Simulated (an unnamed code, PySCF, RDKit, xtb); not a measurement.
# Solving C2H9SSi+, step by step, part 2 of 2

Task: start from the formula C2H9SSi+ (charge +1), draw up candidate structures, narrow them down in stages, and characterise the one that lies lowest at 298.15 K.

xtb, the unnamed code and PySCF; isolated molecules. The steps go on from the part before.

## 12. Free energies and the winner

Energies in kcal/mol from c160a; G adds the thermal terms to the CCSD(T)/def2-SVP + MP2/def2-TZVPP - MP2/def2-SVP energy. The columns left of the relaxed level are at the tight-binding geometries.

```csv
label,SMILES,spin,GFN2-xTB,HF/STO-3G,r2SCAN-D4/def2-SVP,B3LYP/6-31G*,HF/def2-SVP,MP2/def2-SVP,CCSD(T)/def2-SVP + MP2/def2-TZVPP - MP2/def2-SVP,G,share at equilibrium,T1
c160a,C[SiH](C)[SH2+],singlet,0.0,0.0,0.0,0.0,0.0,0.0,0.0,0.0,100.0 %,0.009
c440a,C[SiH2][SH+]C,singlet,-3.3,0.4,8.6,4.8,7.5,9.2,7.6,7.9,< 0.1 %,0.009
c533a,C[S+](C)[SiH3],singlet,-7.5,1.7,15.9,9.9,15.0,16.9,14.3,15.5,< 0.1 %,0.009
```

Lowest found: c160a, `C[SiH](C)[SH2+]`, a singlet of point group Cs. Bond lengths: C1–Si4 1.862 Å, C2–Si4 1.862 Å, S3–Si4 2.383 Å, C1–H5 1.099 Å, C1–H6 1.095 Å, C1–H7 1.095 Å, Si4–H8 1.478 Å, C2–H9 1.095 Å, C2–H10 1.099 Å, C2–H11 1.095 Å, S3–H12 1.352 Å, S3–H13 1.352 Å. Some angles: C1–Si4–C2 118.6°, C1–Si4–S3 101.9°, C2–Si4–S3 101.9°, C1–Si4–H8 115.1°, C2–Si4–H8 115.1°, S3–Si4–H8 99.7°, Si4–C1–H5 108.0°, Si4–C1–H6 112.4°, Si4–C1–H7 112.7°, Si4–C2–H9 112.4°.

```xyz
13

C    -0.9708    2.2034   -0.2852
C    -0.0448   -0.7443   -1.1270
S    -2.6914   -0.3968    0.8362
Si   -0.5583    0.4545    0.2016
H    -0.0428    2.6922   -0.6123
H    -1.6756    2.2483   -1.1223
H    -1.3667    2.7915    0.5494
H     0.1579    0.3126    1.4863
H    -0.7354   -0.7458   -1.9771
H     0.9382   -0.4315   -1.5046
H     0.0656   -1.7674   -0.7524
H    -2.8958    0.2922    1.9818
H    -2.3205   -1.5356    1.4642
```

## 13. Density, orbitals and dipole (PBE0/def2-TZVPD)

input.yaml reads:

```yaml
basis:
  gaussian:
    orbitals: def2-TZVPD
crystal:
  periodic: [false, false, false]
  atoms:
    - symbol: C
      position_ang: [-0.970773, 2.203420, -0.285200]
    - symbol: C
      position_ang: [-0.044841, -0.744333, -1.126964]
    - symbol: S
      position_ang: [-2.691367, -0.396819, 0.836192]
    - symbol: Si
      position_ang: [-0.558326, 0.454464, 0.201622]
    - symbol: H
      position_ang: [-0.042829, 2.692172, -0.612350]
    - symbol: H
      position_ang: [-1.675590, 2.248335, -1.122304]
    - symbol: H
      position_ang: [-1.366696, 2.791536, 0.549411]
    - symbol: H
      position_ang: [0.157905, 0.312650, 1.486302]
    - symbol: H
      position_ang: [-0.735378, -0.745838, -1.977073]
    - symbol: H
      position_ang: [0.938230, -0.431451, -1.504647]
    - symbol: H
      position_ang: [0.065606, -1.767415, -0.752390]
    - symbol: H
      position_ang: [-2.895787, 0.292155, 1.981785]
    - symbol: H
      position_ang: [-2.320457, -1.535611, 1.464240]
hamiltonian:
  xc: {name: PBE0}
total_charge: 1
output: {forces: true, orbitals: {seedname: orbitals}}
```

Run with:

```console
dft run input.yaml --threads 1 --pin off --max-ram 2610MiB --events-out events.jsonl --progress --plain --runs-dir runs
```

The program printed, shortened:

```text
Warning: RAYON_NUM_THREADS=1 ignored (pool sized by the plan → 1); use --threads N
Functional definition: PBE0
  name "PBE0"
[...]
1418 factors; their error is unknown
[...]
mean field -20919.29554863 eV, -768.7699318044 hartree, gradient 1.1e-5 eV, S^2 0.000000; 0 other end points of the search recorded, 0 dependent functions left out
[...]
reference -20919.29558804 eV, -768.7699332528 hartree; 25, 25 occupied and 219, 219 virtual orbitals, 1418 factors
[...]
Atom 8 at    -0.735378    -0.745838    -1.977073 Å, force     0.041718     0.025074     0.098526 eV/Å
Atom 9 at     0.938230    -0.431451    -1.504647 Å, force    -0.083859     0.013200     0.066116 eV/Å
Atom 10 at     0.065606    -1.767415    -0.752390 Å, force    -0.028511     0.113967     0.007140 eV/Å
Atom 11 at    -2.895787     0.292155     1.981785 Å, force     0.088080    -0.046890    -0.047536 eV/Å
Atom 12 at    -2.320457    -1.535611     1.464240 Å, force     0.041062     0.102431    -0.005514 eV/Å
Dipole moment:    -0.189108    -0.153857     0.332771 e Å
```

Wall time 18 s (1 thread of Arm Neoverse V1, shared host); peak memory 0.69 GiB.

## 14. Frequencies after a tight-binding relaxation (GFN2-xTB)

start.xyz reads:

```xyz
13
c160a
C     -0.970773     2.203420    -0.285200
C     -0.044841    -0.744333    -1.126964
S     -2.691367    -0.396819     0.836192
Si    -0.558326     0.454464     0.201622
H     -0.042829     2.692172    -0.612350
H     -1.675590     2.248335    -1.122304
H     -1.366696     2.791536     0.549411
H      0.157905     0.312650     1.486302
H     -0.735378    -0.745838    -1.977073
H      0.938230    -0.431451    -1.504647
H      0.065606    -1.767415    -0.752390
H     -2.895787     0.292155     1.981785
H     -2.320457    -1.535611     1.464240
```

Run with:

```console
xtb start.xyz --gfn 2 --ohess tight --chrg 1
```

The program printed, shortened:

```text
[...]
         ::                     SUMMARY                     ::
         :::::::::::::::::::::::::::::::::::::::::::::::::::::
         :: total energy             -13.418256423595 Eh    ::
         :: gradient norm              0.000126586227 Eh/a0 ::
         :: HOMO-LUMO gap              5.168882884116 eV    ::
         ::.................................................::
         :: SCC energy               -13.576185938144 Eh    ::
         :: -> isotropic ES            0.105400784444 Eh    ::
         :: -> anisotropic ES         -0.008871951177 Eh    ::
         :: -> anisotropic XC         -0.002974557431 Eh    ::
         :: -> dispersion             -0.006450227209 Eh    ::
         :: repulsion energy           0.157929514549 Eh    ::
         :: add. restraining           0.000000000000 Eh    ::
         :: total charge               1.000000000000 e     ::
         :::::::::::::::::::::::::::::::::::::::::::::::::::::
[...]
          | TOTAL ENERGY              -13.418256423598 Eh   |
          | TOTAL ENTHALPY            -13.311259702286 Eh   |
          | TOTAL FREE ENERGY         -13.354593937536 Eh   |
          | GRADIENT NORM               0.000126560096 Eh/α |
[...]
```

## 15. Electronic excitations (TD-CAM-B3LYP/def2-SVPD)

An in-house driver calls PySCF's response routines at TD-CAM-B3LYP/def2-SVPD; it has no typed input.

The program printed:

```text
coarse grid: 11000 points
cycle   1  E = -768.6365462732  dE =  3.009e-01  |g| = 3.662e-01  |ddm| = 3.972e+00
cycle   2  E = -768.6617468780  dE = -2.520e-02  |g| = 2.646e-01  |ddm| = 9.403e-01
cycle   3  E = -768.6810145194  dE = -1.927e-02  |g| = 3.566e-02  |ddm| = 4.105e-01
cycle   4  E = -768.6813565579  dE = -3.420e-04  |g| = 1.022e-02  |ddm| = 7.254e-02
cycle   5  E = -768.6813887995  dE = -3.224e-05  |g| = 1.642e-03  |ddm| = 2.033e-02
cycle   6  E = -768.6813898122  dE = -1.013e-06  |g| = 6.241e-04  |ddm| = 4.870e-03
final grid: 94440 points
cycle   7  E = -768.7692784774  dE = -1.544e-05  |g| = 2.459e-03  |ddm| = 3.640e-02
cycle   8  E = -768.7692788652  dE = -3.878e-07  |g| = 2.154e-03  |ddm| = 6.811e-03
cycle   9  E = -768.7692800390  dE = -1.174e-06  |g| = 8.398e-05  |ddm| = 2.429e-03
cycle  10  E = -768.7692800419  dE = -2.921e-09  |g| = 3.155e-05  |ddm| = 2.955e-04
cycle  11  E = -768.7692800422  dE = -3.398e-10  |g| = 4.601e-06  |ddm| = 6.700e-05
converged SCF energy = -768.7692800422

Static polarisability (au): isotropic 67.412, principal 58.044 68.736 75.454

Singlet excitations
state   eV       nm        f      main configurations
  1   7.5426    164.4   0.00016   H-2->L+1 0.54, H->L 0.24, H-1->L+1 0.15
  2   7.6366    162.4   0.00056   H->L 0.68, H-2->L+1 0.19
  3   7.6834    161.4   0.01116   H-1->L 0.89
  4   8.3040    149.3   0.00808   H-2->L+2 0.49, H-1->L+2 0.37
  5   8.4970    145.9   0.01904   H->L+1 0.81, H-2->L 0.14
  6   8.6056    144.1   0.01360   H-1->L+1 0.74, H-2->L+1 0.22
  7   8.7155    142.3   0.49583   H-2->L 0.68, H->L+1 0.16
  8   8.7314    142.0   0.00758   H->L+2 0.91

Triplet excitations (Tamm-Dancoff, eV): 6.9634 7.0155 7.2250
```

The roots found:

```csv
excited state,energy (eV),strength
1,7.543,0.0002
2,7.637,0.0006
3,7.683,0.0112
4,8.304,0.0081
5,8.497,0.0190
6,8.606,0.0136
7,8.716,0.4958
8,8.731,0.0076
```

## 16. NMR shieldings (GIAO PBE0/pcSseg-1)

An in-house driver calls PySCF's response routines at GIAO PBE0/pcSseg-1; it has no typed input.

The program printed:

```text
coarse grid: 11000 points
cycle   1  E = -768.5957346612  dE =  2.790e-01  |g| = 4.272e-01  |ddm| = 2.985e+00
cycle   2  E = -768.5913709894  dE =  4.364e-03  |g| = 4.538e-01  |ddm| = 8.109e-01
cycle   3  E = -768.6458890715  dE = -5.452e-02  |g| = 2.942e-02  |ddm| = 4.180e-01
cycle   4  E = -768.6461181633  dE = -2.291e-04  |g| = 9.907e-03  |ddm| = 3.852e-02
cycle   5  E = -768.6461427102  dE = -2.455e-05  |g| = 1.833e-03  |ddm| = 1.158e-02
cycle   6  E = -768.6461436775  dE = -9.673e-07  |g| = 6.290e-04  |ddm| = 3.242e-03
final grid: 94440 points
cycle   7  E = -768.6706888460  dE = -1.738e-05  |g| = 6.715e-03  |ddm| = 1.863e-02
cycle   8  E = -768.6706853595  dE =  3.486e-06  |g| = 7.608e-03  |ddm| = 1.157e-02
cycle   9  E = -768.6707000427  dE = -1.468e-05  |g| = 2.384e-04  |ddm| = 6.228e-03
cycle  10  E = -768.6707000536  dE = -1.096e-08  |g| = 6.852e-05  |ddm| = 2.992e-04
cycle  11  E = -768.6707000547  dE = -1.119e-09  |g| = 1.770e-05  |ddm| = 8.976e-05
cycle  12  E = -768.6707000548  dE = -8.174e-11  |g| = 2.783e-06  |ddm| = 2.258e-05
converged SCF energy = -768.6707000548

GIAO shielding tensors (ppm)
atom      isotropic    diamagn.    paramagn.     s11        s22        s33       span
  0 C      185.957     255.836     -69.879    177.900    187.587    192.383     14.483
  1 C      185.962     257.073     -71.111    177.910    187.594    192.383     14.473
  2 S      633.574    1056.585    -423.011    528.710    634.777    737.234    208.524
  3 Si     286.418     881.770    -595.352    197.735    326.524    334.995    137.260
  4 H       30.016      29.606       0.410     25.178     26.646     38.222     13.044
  5 H       30.171      28.872       1.299     25.762     27.921     36.830     11.068
  6 H       30.304      28.695       1.610     25.397     27.753     37.763     12.367
  7 H       25.480      30.312      -4.831     22.135     23.873     30.433      8.297
  8 H       30.171      29.859       0.312     25.761     27.920     36.831     11.070
  9 H       30.016      30.785      -0.769     25.179     26.647     38.223     13.044
 10 H       30.303      31.179      -0.876     25.396     27.751     37.763     12.366
 11 H       27.292      27.101       0.190     20.989     23.019     37.868     16.879
 12 H       27.290      28.021      -0.732     20.989     23.012     37.868     16.879
```

Isotropic shieldings, averaged over atoms that the bond graph makes equivalent (absolute, not shifts):

| atoms | shielding (ppm) |
| --- | --- |
| C1, C2 | 186.0 |
| S3 | 633.6 |
| Si4 | 286.4 |
| H5, H6, H7, H9, H10, H11 | 30.16 |
| H8 | 25.48 |
| H12, H13 | 27.29 |

## 17. One electron fewer at the same geometry (PBE0/def2-TZVPD)

input.yaml reads:

```yaml
crystal:
  periodic: [false, false, false]
  atoms:
    - {symbol: C, position_ang: [-0.970773, 2.203420, -0.285200]}
    - {symbol: C, position_ang: [-0.044841, -0.744333, -1.126964]}
    - {symbol: S, position_ang: [-2.691367, -0.396819, 0.836192]}
    - {symbol: Si, position_ang: [-0.558326, 0.454464, 0.201622]}
    - {symbol: H, position_ang: [-0.042829, 2.692172, -0.612350]}
    - {symbol: H, position_ang: [-1.675590, 2.248335, -1.122304]}
    - {symbol: H, position_ang: [-1.366696, 2.791536, 0.549411]}
    - {symbol: H, position_ang: [0.157905, 0.312650, 1.486302]}
    - {symbol: H, position_ang: [-0.735378, -0.745838, -1.977073]}
    - {symbol: H, position_ang: [0.938230, -0.431451, -1.504647]}
    - {symbol: H, position_ang: [0.065606, -1.767415, -0.752390]}
    - {symbol: H, position_ang: [-2.895787, 0.292155, 1.981785]}
    - {symbol: H, position_ang: [-2.320457, -1.535611, 1.464240]}
basis:
  gaussian:
    orbitals: def2-TZVPD
hamiltonian:
  xc: pbe0
magnetization:
  spin_polarized: true
  initial_magnetization: 1
total_charge: 2
```

Run with:

```console
dft run input.yaml --threads 1 --pin off --max-ram 2610MiB --events-out events.jsonl --progress --plain --runs-dir runs
```

The program printed, shortened:

```text
Warning: RAYON_NUM_THREADS=1 ignored (pool sized by the plan → 1); use --threads N
[... 2 set-up lines as earlier in the session ...]
[...]
1418 factors; their error is unknown
[...]
mean field -20903.22232344 eV, -768.1792516734 hartree, gradient 5.4e-6 eV, S^2 0.757812; 5 other end points of the search recorded, 0 dependent functions left out
reference -20903.22235945 eV, -768.1792529966 hartree; 25, 24 occupied and 219, 220 virtual orbitals, 1418 factors
Total energy: -20903.22235945 eV, -768.1792529966 hartree
```

It took 1.9 min on 1 thread of Arm Neoverse V1, shared host; peak memory 1.1 GiB.

Difference from the parent: 16.07 eV.

## 18. One electron more at the same geometry (PBE0/def2-TZVPD)

Changes to input.yaml since step 17:

```diff
@@ -19,4 +19,3 @@
     orbitals: def2-TZVPD
-hamiltonian:
-  xc: pbe0
+total_charge: 0
 magnetization:
@@ -24,2 +23,5 @@
   initial_magnetization: 1
-total_charge: 2
+hamiltonian:
+  xc: {name: PBE0}
+scf:
+  lower_state_search: off
```

Run with:

```console
dft run input.yaml --threads 1 --pin off --max-ram 2610MiB --events-out events.jsonl --progress --plain --runs-dir runs
```

The program printed, shortened:

```text
Warning: RAYON_NUM_THREADS=1 ignored (pool sized by the plan → 1); use --threads N
[... 2 set-up lines as earlier in the session ...]
[...]
1418 factors; their error is unknown
[...]
mean field -20922.91021181 eV, -768.9027682263 hartree, gradient 7.1e-6 eV, S^2 0.755052; 0 other end points of the search recorded, 0 dependent functions left out
reference -20922.91026777 eV, -768.9027702827 hartree; 26, 25 occupied and 218, 219 virtual orbitals, 1418 factors
Total energy: -20922.91026777 eV, -768.9027702827 hartree
Checks for a lower state left out: stability, starts, cluster_reference, orbital_swaps, neighbouring_geometries, increment
```

Wall time 37 s (1 thread of Arm Neoverse V1, shared host); peak memory 0.8 GiB.

Parent less the species with the added electron: 3.61 eV.

## 19. The triplet at the same geometry (PBE0/def2-TZVPD)

Changes to input.yaml since step 18:

```diff
@@ -1 +1,4 @@
+basis:
+  gaussian:
+    orbitals: def2-TZVPD
 crystal:
@@ -16,12 +19,7 @@
     - {symbol: H, position_ang: [-2.320457, -1.535611, 1.464240]}
-basis:
-  gaussian:
-    orbitals: def2-TZVPD
-total_charge: 0
+total_charge: 1
 magnetization:
   spin_polarized: true
-  initial_magnetization: 1
+  initial_magnetization: 2
 hamiltonian:
-  xc: {name: PBE0}
-scf:
-  lower_state_search: off
+  xc: pbe0
```

Run with:

```console
dft run input.yaml --threads 1 --pin off --max-ram 2610MiB --events-out events.jsonl --progress --plain --runs-dir runs
```

The program printed, shortened:

```text
Warning: RAYON_NUM_THREADS=1 ignored (pool sized by the plan → 1); use --threads N
[... 2 set-up lines as earlier in the session ...]
[...]
1418 factors; their error is unknown
[...]
mean field -20912.56406339 eV, -768.5225542844 hartree, gradient 8.3e-6 eV, S^2 2.007449; 7 other end points of the search recorded, 0 dependent functions left out
reference -20912.56410433 eV, -768.5225557889 hartree; 26, 24 occupied and 218, 220 virtual orbitals, 1418 factors
Total energy: -20912.56410433 eV, -768.5225557889 hartree
```

It took 2.2 min on 1 thread of Arm Neoverse V1, shared host; peak memory 1.1 GiB.

It lies 6.73 eV above the singlet.

## 20. Outcome

This closing draws on all 2 parts.

| quantity | value |
| --- | --- |
| lowest structure found | C[SiH](C)[SH2+], singlet, Cs |
| next finalist | C[SiH2][SH+]C, singlet, 7.9 kcal/mol higher in G |
| share at equilibrium, among the finalists | 100.0 % |
| funnel | 17 starts, 17 minima at GFN2-xTB, 10 screening runs, 4 relaxed, 3 ranked |
| harmonic wavenumbers, lowest and highest (B3LYP/6-31G*) | 109 and 3146 cm⁻¹ |
| rotational constants, same geometry | 0.1622, 0.09499, 0.06807 cm⁻¹ |
| HOMO energy (PBE0/def2-TZVPD) | -14.04 eV |
| LUMO energy (PBE0/def2-TZVPD) | -5.41 eV |
| HOMO–LUMO gap (PBE0/def2-TZVPD) | 8.64 eV |
| lowest excitation (TD-CAM-B3LYP/def2-SVPD) | 7.54 eV (f = 0.000) |
| strongest of the states computed, same level | 8.72 eV (f = 0.496) |
| lowest triplet excitation, same level, Tamm-Dancoff | 6.96 eV |
| vertical ionisation energy | 16.07 eV |
| vertical recombination energy (electron added) | 3.61 eV |
| vertical triplet less singlet | +6.73 eV |

`C[SiH](C)[SH2+]` comes out lowest. The margin of 7.9 kcal/mol over the next finalist is beyond the usual error of the last level; it says nothing of structures that weren't ranked. HF/STO-3G, r2SCAN-D4/def2-SVP, B3LYP/6-31G*, HF/def2-SVP and MP2/def2-SVP already put its bonding pattern lowest among the structures in one piece; GFN2-xTB favours the singlet C[S+](C)[SiH3]. The search is not exhaustive (a finite list of starts, one conformer a finalist), so a lower isomer can't be ruled out. Patterns outside the rules of the enumeration were met only by chance.
